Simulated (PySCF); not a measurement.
# C6H11OP: a tour of settings, part 2 of 2

PySCF 2.14.0. Atoms count from 0.

## Step 5: NMR shieldings: PW91/6-31++G** in acetonitrile

Job settings and geometry (Å):

```
{"job": {"kind": "nmr", "xc": "PW91", "basis": "6-31++G**", "solvent": "acetonitrile", "pop": false}, "charge": 0, "multiplicity": 1}
C      2.965162     0.328836    -0.682036
C      1.768614     0.083914    -1.184379
C      0.760443    -0.811663    -0.554972
P     -0.704147     0.236128    -0.121335
C     -0.087476     1.392558     1.161408
O     -1.310550     0.901679    -1.279208
C     -1.820282    -0.885626     0.770135
C     -3.044179    -1.065644     0.306619
H      3.657920     0.999004    -1.161016
H      3.307355    -0.143005     0.225625
H      1.438808     0.568121    -2.094229
H      0.397735    -1.551373    -1.274907
H      1.155477    -1.317173     0.325816
H      0.681333     2.016913     0.709164
H     -0.921428     2.022025     1.466684
H      0.318465     0.868627     2.021350
H     -1.452308    -1.376558     1.659334
H     -3.765820    -1.713527     0.778031
H     -3.354925    -0.543985    -0.585130
```

With the program's defaults for keys left out, this is: GIAO PW91/6-31++G** NMR shielding, non-relativistic, IEF-PCM acetonitrile.

The program printed:

```text
coarse grid: 16048 points
cycle   1  E = -651.5193605923  dE =  9.411e-01  |g| = 1.093e+00  |ddm| = 6.007e+00
cycle   2  E = -650.3521036899  dE =  1.167e+00  |g| = 2.479e+00  |ddm| = 1.485e+01
cycle   3  E = -651.7285131784  dE = -1.376e+00  |g| = 4.886e-01  |ddm| = 1.395e+01
cycle   4  E = -651.7850821419  dE = -5.657e-02  |g| = 9.333e-02  |ddm| = 1.098e+00
cycle   5  E = -651.7866231207  dE = -1.541e-03  |g| = 5.346e-02  |ddm| = 3.709e-01
cycle   6  E = -651.7873768783  dE = -7.538e-04  |g| = 1.130e-02  |ddm| = 8.185e-02
cycle   7  E = -651.7874083291  dE = -3.145e-05  |g| = 3.771e-03  |ddm| = 2.867e-02
cycle   8  E = -651.7874120220  dE = -3.693e-06  |g| = 9.529e-04  |ddm| = 8.604e-03
final grid: 149480 points
cycle   9  E = -651.6840557592  dE = -4.119e-05  |g| = 1.480e-02  |ddm| = 2.504e-01
cycle  10  E = -651.6839318650  dE =  1.239e-04  |g| = 2.756e-02  |ddm| = 7.785e-02
cycle  11  E = -651.6841042440  dE = -1.724e-04  |g| = 6.369e-03  |ddm| = 6.095e-02
cycle  12  E = -651.6841125979  dE = -8.354e-06  |g| = 3.588e-04  |ddm| = 1.514e-02
cycle  13  E = -651.6841126096  dE = -1.170e-08  |g| = 2.980e-04  |ddm| = 1.415e-03
cycle  14  E = -651.6841126340  dE = -2.440e-08  |g| = 4.549e-05  |ddm| = 4.499e-04
cycle  15  E = -651.6841126345  dE = -5.045e-10  |g| = 1.485e-05  |ddm| = 1.505e-04
converged SCF energy = -651.6841126345

GIAO shielding tensors (ppm)
atom      isotropic    diamagn.    paramagn.     s11        s22        s33       span
  0 C       81.859     256.800    -174.940    -12.618     91.685    166.511    179.129
  1 C       66.237     261.401    -195.164    -36.170     62.441    172.439    208.610
  2 C      149.338     269.935    -120.597    134.432    148.944    164.637     30.205
  3 P      349.170     945.561    -596.392    272.814    286.347    488.347    215.533
  4 C      178.754     268.901     -90.147    159.088    178.174    199.000     39.912
  5 O      280.496     413.856    -133.360    186.339    310.806    344.345    158.006
  6 C       60.978     274.446    -213.468    -37.454     63.687    156.701    194.155
  7 C       68.645     257.371    -188.727    -38.847     56.798    187.984    226.831
  8 H       26.117      29.276      -3.159     23.083     25.547     29.721      6.638
  9 H       26.099      31.974      -5.875     22.600     25.702     29.994      7.393
 10 H       25.023      29.252      -4.230     22.232     24.205     28.631      6.399
 11 H       28.830      35.562      -6.732     25.456     28.448     32.585      7.129
 12 H       28.994      36.640      -7.646     26.047     28.508     32.428      6.381
 13 H       29.891      35.421      -5.530     25.515     29.880     34.280      8.765
 14 H       30.608      33.305      -2.696     27.166     28.624     36.035      8.868
 15 H       30.628      35.165      -4.537     27.009     27.974     36.903      9.894
 16 H       24.792      33.345      -8.553     22.155     24.661     27.558      5.403
 17 H       25.129      27.130      -2.002     22.240     25.087     28.060      5.820
 18 H       25.180      31.816      -6.636     20.984     24.306     30.251      9.267
```

Run time: 45 s. Hardware: 1 thread of Arm Neoverse N1, shared host; peak memory 0.94 GiB.

No reference compound was run at this level, so shieldings alone are listed. Atoms listed in one row are averaged.

| atoms | environment | σ (ppm) |
| --- | --- | --- |
| C6 | alkene CH | 61.0 |
| C1 | alkene CH | 66.2 |
| C7 | terminal =CH2 carbon | 68.6 |
| C0 | terminal =CH2 carbon | 81.9 |
| C2 | allylic sp3 CH2 bonded to P | 149.3 |
| C4 | methyl carbon bonded to P | 178.8 |
| H16 | hydrogen on an alkene CH | 24.79 |
| H10 | hydrogen on an alkene CH | 25.02 |
| H17 | hydrogen on a terminal =CH2 carbon | 25.13 |
| H18 | hydrogen on a terminal =CH2 carbon | 25.18 |
| H9 | hydrogen on a terminal =CH2 carbon | 26.10 |
| H8 | hydrogen on a terminal =CH2 carbon | 26.12 |
| H11 | hydrogen on an allylic sp3 CH2 bonded to P | 28.83 |
| H12 | hydrogen on an allylic sp3 CH2 bonded to P | 28.99 |
| H13, H14, H15 | hydrogen on a methyl carbon bonded to P | 30.38 |
| P3 | phosphorus bonded to 3 C, O | 349.2 |
| O5 | P=O oxygen | 280.5 |

## Step 6: Indirect couplings: LC-wPBE/def2-SVP

Settings changed since step 5:

```diff
@@ -1,2 +1,2 @@
-{"job": {"kind": "nmr", "xc": "PW91", "basis": "6-31++G**", "solvent": "acetonitrile", "pop": false}, "charge": 0, "multiplicity": 1}
+{"job": {"kind": "j", "xc": "LC-wPBE", "basis": "def2-SVP", "scf": {"guess": "huckel"}}, "charge": 0, "multiplicity": 1}
 C      2.965162     0.328836    -0.682036
```

Method: LC-wPBE/def2-SVP indirect spin-spin coupling, non-relativistic, gas phase.

The program printed:

```text
final grid: 149480 points
cycle   1  E = -645.8862917527  dE =  1.401e+00  |g| = 4.662e+00  |ddm| = 6.530e+00
cycle   2  E = -636.9070778244  dE =  8.979e+00  |g| = 6.697e+00  |ddm| = 1.219e+01
cycle   3  E = -651.0291664949  dE = -1.412e+01  |g| = 7.402e-01  |ddm| = 1.100e+01
cycle   4  E = -651.1192163857  dE = -9.005e-02  |g| = 4.418e-01  |ddm| = 1.270e+00
cycle   5  E = -651.1685110908  dE = -4.929e-02  |g| = 1.025e-01  |ddm| = 4.540e-01
cycle   6  E = -651.1713268571  dE = -2.816e-03  |g| = 4.100e-02  |ddm| = 2.182e-01
cycle   7  E = -651.1717609142  dE = -4.341e-04  |g| = 9.831e-03  |ddm| = 4.993e-02
cycle   8  E = -651.1717901491  dE = -2.923e-05  |g| = 3.520e-03  |ddm| = 1.372e-02
cycle   9  E = -651.1717958718  dE = -5.723e-06  |g| = 1.122e-03  |ddm| = 6.755e-03
cycle  10  E = -651.1717966560  dE = -7.841e-07  |g| = 4.401e-04  |ddm| = 3.374e-03
cycle  11  E = -651.1717967152  dE = -5.924e-08  |g| = 1.242e-04  |ddm| = 6.932e-04
cycle  12  E = -651.1717967231  dE = -7.915e-09  |g| = 5.518e-05  |ddm| = 3.029e-04
cycle  13  E = -651.1717967243  dE = -1.195e-09  |g| = 1.350e-05  |ddm| = 1.130e-04
cycle  14  E = -651.1717967244  dE = -1.046e-10  |g| = 7.607e-06  |ddm| = 4.119e-05
converged SCF energy = -651.1717967244

Indirect spin-spin couplings (Hz)
  i      j    bonds     total        FC       PSO       DSO        SD
  0 C    1 C    1    185.514   194.706    -9.354     0.162         -
  0 C    2 C    2     -2.495    -2.183    -0.288    -0.024         -
  0 C    3 P    3     20.637    19.884     0.228    -0.031     0.556
  0 C    6 C    4      0.851     0.869     0.029    -0.047         -
  0 C    7 C    5      0.326     0.361     0.018    -0.053         -
  0 C    8 H    1    209.887   209.250     0.002     0.635         -
  0 C    9 H    1    200.475   199.759     0.032     0.684         -
  0 C   10 H    2     -6.656    -4.922    -1.237    -0.496         -
  0 C   11 H    3     10.694    10.897     0.177    -0.381         -
  0 C   12 H    3      6.783     7.068    -0.343     0.058         -
  0 C   13 H    5      0.269     0.080    -0.077     0.267         -
  1 C    2 C    1     92.313    93.248    -1.194     0.259         -
  1 C    3 P    2    -22.474   -21.576    -0.215     0.112    -0.794
  1 C    4 C    3      0.789     0.780    -0.024     0.034         -
  1 C    5 O    3     -0.404    -0.440     0.045    -0.009         -
  1 C    6 C    3      2.372     2.407     0.019    -0.055         -
  1 C    7 C    4      0.854     0.889     0.021    -0.055         -
  1 C    8 H    2     -6.125    -4.240    -1.390    -0.494         -
  1 C    9 H    2     -9.910    -7.958    -1.489    -0.463         -
  1 C   10 H    1    208.945   208.219    -0.250     0.976         -
  1 C   11 H    2    -14.104   -14.088    -0.000    -0.016         -
  1 C   12 H    2     -8.098    -7.827    -0.204    -0.066         -
  1 C   13 H    4      0.286    -0.002    -0.081     0.369         -
  1 C   18 H    5     -0.224    -0.124     0.064    -0.164         -
  2 C    3 P    1     96.011    94.281    -2.643     0.330     4.043
  2 C    4 C    2      8.711     8.830    -0.129     0.010         -
  2 C    5 O    2     -4.323    -4.680     0.326     0.031         -
  2 C    6 C    2      8.714     8.816    -0.134     0.032         -
  2 C    7 C    3      3.432     3.410     0.065    -0.043         -
  2 C    8 H    3     13.032    13.215     0.245    -0.428         -
  2 C    9 H    3      9.183     9.223    -0.118     0.077         -
  2 C   10 H    2      1.111     1.157     0.044    -0.090         -
  2 C   11 H    1    160.365   158.534     0.772     1.059         -
  2 C   12 H    1    158.802   156.973     0.748     1.081         -
  2 C   13 H    3      0.122     0.113    -0.052     0.060         -
  2 C   14 H    3      4.794     5.018     0.183    -0.408         -
  2 C   15 H    3     -0.457    -0.516    -0.040     0.099         -
  2 C   16 H    3      0.253     0.189    -0.019     0.082         -
  2 C   17 H    4     -0.755    -0.670     0.132    -0.217         -
  2 C   18 H    4     -1.187    -1.083     0.056    -0.160         -
  3 P    4 C    1    109.300   108.387    -3.215     0.288     3.840
  3 P    5 O    1    163.374   127.645    35.532    -0.125     0.322
  3 P    6 C    1    125.400   125.435    -3.712     0.334     3.343
  3 P    7 C    2     -6.118    -6.444     0.192     0.011     0.123
  3 P    8 H    4     -6.721    -6.470     0.193    -0.284    -0.159
  3 P    9 H    4     -6.688    -6.584     0.082    -0.087    -0.099
  3 P   10 H    3      6.520     6.697    -0.262     0.218    -0.133
  3 P   11 H    2    -20.795   -20.826    -0.324     0.201     0.154
  3 P   12 H    2     -9.809    -9.821    -0.250     0.129     0.132
  3 P   13 H    2    -14.397   -14.455    -0.304     0.128     0.234
  3 P   14 H    2    -13.926   -13.747    -0.411     0.100     0.131
  3 P   15 H    2     -9.213    -9.126    -0.327     0.046     0.194
  3 P   16 H    2     10.362    10.851    -0.410    -0.050    -0.029
  3 P   17 H    3     26.465    26.770     0.284    -0.525    -0.064
  3 P   18 H    3     18.907    19.132    -0.380     0.238    -0.084
  4 C    5 O    2     -5.344    -5.794     0.411     0.039         -
  4 C    6 C    2     10.003    10.113    -0.126     0.016         -
  4 C    7 C    3      3.266     3.245     0.079    -0.058         -
  4 C    9 H    5      0.161     0.109    -0.019     0.071         -
  4 C   10 H    4     -0.229    -0.199     0.052    -0.081         -
  4 C   11 H    3      3.518     3.753     0.201    -0.436         -
  4 C   12 H    3     -0.354    -0.439     0.004     0.081         -
  4 C   13 H    1    160.971   159.220     0.914     0.837         -
  4 C   14 H    1    160.830   159.048     0.972     0.810         -
  4 C   15 H    1    157.620   155.769     1.026     0.825         -
  4 C   16 H    3      0.073     0.014     0.006     0.052         -
  4 C   17 H    4     -0.576    -0.482     0.159    -0.254         -
  4 C   18 H    4     -1.089    -0.964     0.100    -0.226         -
  5 O    6 C    2     -4.519    -4.896     0.339     0.037         -
  5 O    7 C    3     -1.568    -1.666     0.100    -0.002         -
  5 O   10 H    4     -0.312    -0.193     0.053    -0.172         -
  5 O   11 H    3      0.095     0.147    -0.086     0.034         -
  5 O   12 H    3     -0.975    -1.443     0.135     0.333         -
  5 O   13 H    3      0.192     0.193    -0.057     0.056         -
  5 O   14 H    3      0.074     0.073    -0.047     0.047         -
  5 O   15 H    3     -1.866    -2.348     0.142     0.340         -
  5 O   16 H    3     -0.235    -0.709     0.134     0.340         -
  5 O   17 H    4     -0.168    -0.221    -0.114     0.168         -
  6 C    7 C    1    177.915   187.289    -9.548     0.175         -
  6 C    9 H    5     -0.165    -0.112     0.036    -0.088         -
  6 C   10 H    4     -0.197    -0.023     0.102    -0.275         -
  6 C   11 H    3     -0.059    -0.134    -0.049     0.125         -
  6 C   12 H    3     -0.395    -0.473    -0.109     0.186         -
  6 C   13 H    3      5.237     5.470     0.157    -0.389         -
  6 C   14 H    3      0.062     0.022    -0.035     0.075         -
  6 C   15 H    3     -0.356    -0.411    -0.098     0.153         -
  6 C   16 H    1    209.224   208.436    -0.215     1.002         -
  6 C   17 H    2     -6.387    -4.570    -1.326    -0.490         -
  6 C   18 H    2    -10.070    -8.166    -1.548    -0.356         -
  7 C    9 H    6     -0.175    -0.100     0.091    -0.167         -
  7 C   11 H    4     -0.315    -0.330     0.031    -0.016         -
  7 C   13 H    4      1.440     1.605     0.193    -0.358         -
  7 C   14 H    4     -0.234    -0.224     0.062    -0.072         -
  7 C   15 H    4      0.155     0.234     0.145    -0.224         -
  7 C   16 H    2    -10.578    -8.614    -1.455    -0.510         -
  7 C   17 H    1    212.401   212.162    -0.393     0.632         -
  7 C   18 H    1    210.862   210.558    -0.413     0.717         -
  8 H    9 H    2     -4.791    -4.026     2.637    -3.403         -
  8 H   10 H    3      9.182     9.593     0.135    -0.547         -
  8 H   11 H    4     -3.389    -2.888     1.063    -1.564         -
  8 H   12 H    4     -0.879    -0.318     0.993    -1.554         -
  8 H   13 H    6      0.181     0.024    -0.207     0.363         -
  8 H   14 H    6     -0.233     0.033     0.567    -0.832         -
  8 H   16 H    6     -0.267     0.018     0.479    -0.764         -
  8 H   17 H    7     -0.322    -0.045     0.455    -0.733         -
  8 H   18 H    7     -0.317    -0.025     0.392    -0.684         -
  9 H   10 H    3     11.721    13.205     1.670    -3.153         -
  9 H   11 H    4     -3.445    -3.095     0.784    -1.134         -
  9 H   13 H    6      0.285     0.056    -0.307     0.536         -
  9 H   14 H    6     -0.181     0.060     0.543    -0.785         -
  9 H   15 H    6      0.311     0.018    -0.466     0.759         -
  9 H   17 H    7     -0.261    -0.034     0.345    -0.572         -
  9 H   18 H    7     -0.328    -0.010     0.392    -0.710         -
 10 H   11 H    3      4.136     3.925     0.282    -0.071         -
 10 H   12 H    3      7.498     8.329     1.799    -2.629         -
 10 H   13 H    5      0.250    -0.022    -0.347     0.618         -
 10 H   14 H    5     -0.458    -0.070     0.570    -0.958         -
 10 H   15 H    5     -0.405    -0.019     0.673    -1.059         -
 10 H   16 H    5     -0.487     0.014     0.659    -1.160         -
 10 H   17 H    6     -0.329     0.029     0.510    -0.868         -
 10 H   18 H    6     -0.215     0.018     0.161    -0.394         -
 11 H   12 H    2    -13.435   -13.420     1.783    -1.797         -
 11 H   13 H    4     -0.868    -0.255     0.872    -1.484         -
 11 H   14 H    4      0.445     1.338     0.996    -1.889         -
 11 H   15 H    4     -0.493     0.039     0.783    -1.315         -
 11 H   17 H    5     -0.175     0.026     0.334    -0.535         -
 12 H   14 H    4     -0.467     0.048     0.774    -1.289         -
 12 H   15 H    4      0.966     0.412    -0.815     1.369         -
 12 H   16 H    4      0.796     0.233    -0.750     1.314         -
 12 H   17 H    5     -0.263    -0.001     0.434    -0.696         -
 12 H   18 H    5     -0.482    -0.002     0.555    -1.035         -
 13 H   14 H    2    -14.319   -14.194     2.029    -2.153         -
 13 H   15 H    2    -13.590   -13.424     2.043    -2.209         -
 13 H   16 H    4     -0.516    -0.023     0.773    -1.266         -
 13 H   17 H    5     -0.396     0.130     0.756    -1.282         -
 13 H   18 H    5     -0.782    -0.192     0.573    -1.164         -
 14 H   15 H    2    -13.449   -13.258     2.129    -2.320         -
 14 H   17 H    5     -0.223     0.025     0.391    -0.638         -
 15 H   16 H    4      0.809     0.260    -0.735     1.284         -
 15 H   17 H    5     -0.292     0.000     0.473    -0.765         -
 15 H   18 H    5     -0.542    -0.012     0.605    -1.135         -
 16 H   17 H    3     10.137    10.614     0.231    -0.708         -
 16 H   18 H    3     12.465    13.976     1.579    -3.090         -
 17 H   18 H    2     -4.522    -3.756     2.581    -3.348         -
```

Wall time 100 s (1 thread of Arm Neoverse N1, shared host); peak memory 0.98 GiB.

This basis has no tight s functions, so the Fermi-contact terms are rough.

Couplings of 1 Hz or more over one to four bonds, nine at most for each number, with means over like pairs (isotopes 13C, 1H, 17O, 31P):

| pair | bonds | J (Hz) | Fermi contact (Hz) | dihedral (°) |
| --- | --- | --- | --- | --- |
| C7–H17 | 1 | 212.4 | 212.2 | – |
| C7–H18 | 1 | 210.9 | 210.6 | – |
| C0–H8 | 1 | 209.9 | 209.2 | – |
| C6–H16 | 1 | 209.2 | 208.4 | – |
| C1–H10 | 1 | 208.9 | 208.2 | – |
| C0–H9 | 1 | 200.5 | 199.8 | – |
| C0–C1 | 1 | 185.5 | 194.7 | – |
| C6–C7 | 1 | 177.9 | 187.3 | – |
| P3–O5 | 1 | 163.4 | 127.6 | – |
| C1–P3 | 2 | -22.5 | -21.6 | – |
| P3–H11 | 2 | -20.8 | -20.8 | – |
| C1–H11 | 2 | -14.1 | -14.1 | – |
| H13–H14 | 2 | -13.8 | -13.6 | – |
| H11–H12 | 2 | -13.4 | -13.4 | – |
| P3–H13 | 2 | -12.5 | -12.4 | – |
| C7–H16 | 2 | -10.6 | -8.6 | – |
| P3–H16 | 2 | 10.4 | 10.9 | – |
| C6–H18 | 2 | -10.1 | -8.2 | – |
| P3–H17 | 3 | 26.5 | 26.8 | -180 |
| C0–P3 | 3 | 20.6 | 19.9 | 117 |
| P3–H18 | 3 | 18.9 | 19.1 | 0 |
| C2–H8 | 3 | 13.0 | 13.2 | -179 |
| H16–H18 | 3 | 12.5 | 14.0 | 180 |
| H9–H10 | 3 | 11.7 | 13.2 | 180 |
| C0–H11 | 3 | 10.7 | 10.9 | -128 |
| H16–H17 | 3 | 10.1 | 10.6 | 0 |
| C2–H9 | 3 | 9.2 | 9.2 | 2 |
| P3–H8 | 4 | -6.7 | -6.5 | – |
| P3–H9 | 4 | -6.7 | -6.6 | – |
| H9–H11 | 4 | -3.4 | -3.1 | – |
| H8–H11 | 4 | -3.4 | -2.9 | – |
| C2–H18 | 4 | -1.2 | -1.1 | – |
| C4–H18 | 4 | -1.1 | -1.0 | – |

The spin-dipole term was solved for some atoms only; pairs without it lack that part.

The response was solved for the nuclei of C, H, P alone, so couplings that need other nuclei can be missing.

Quadrupole couplings from the field gradients of the same density:

| atom | isotope | eQq/h (MHz) | η |
| --- | --- | --- | --- |
| O5 | 17O | -5.177 | 0.14 |

## Step 7: What came out

What follows sums up all 2 parts.

| quantity | value |
| --- | --- |
| lowest singlet (B97-D/pcSseg-1) | 4.57 eV (271 nm), f = 0.037 |
| brightest single state of those computed | state 11, 7.13 eV, f = 0.145 |
| lowest triplet | 4.28 eV |
| shieldings of C, H (PW91/6-31++G**, acetonitrile) | C6 61.0, C1 66.2, C7 68.6, C0 81.9, C2 149.3, C4 178.8, H16 24.8, H10 25.0 ppm and more |
| largest coupling of the table (LC-wPBE/def2-SVP) | ¹J(C,H) C7–H17, 212.4 Hz |
| property runs in this session | 5, of which 0 failed and 2 gave unsound results |

In words: Single values in the summary come from the first sound run of each kind (B97-D/pcSseg-1; LC-wPBE/def2-SVP; PW91/6-31++G**), which need not be the best level. The first singlet state (HOMO→LUMO 0.98) lies at 4.57 eV and is weak; of the 12 states computed, the strongest absorption comes from state 11 at 7.13 eV. The lowest triplet lies 0.29 eV below the lowest singlet (triplets in Tamm-Dancoff, singlets in full TDDFT). At B97-D/pcSseg-1, states above −ε(HOMO) (5.97 eV) lie where TDDFT describes them poorly and they hang on the basis; the brightest is among them. The lowest singlet moves an electron between orbitals on different atoms, a charge-transfer state, which B97-D without long-range exact exchange places too low; its energy and rank are unsure. The basis of B97-D/pcSseg-1 has no diffuse functions, so Rydberg states are missing and the high states are unreliable. In the run at LC-wPBE/def2-SVP, the largest coupling of the table is C7–H17, 212.4 Hz, of which the Fermi-contact term gives 212.2 Hz. Couplings across rotatable bonds belong to this one conformer; where others are populated, the observed values are averages. Couplings from bases without tight functions are rough.
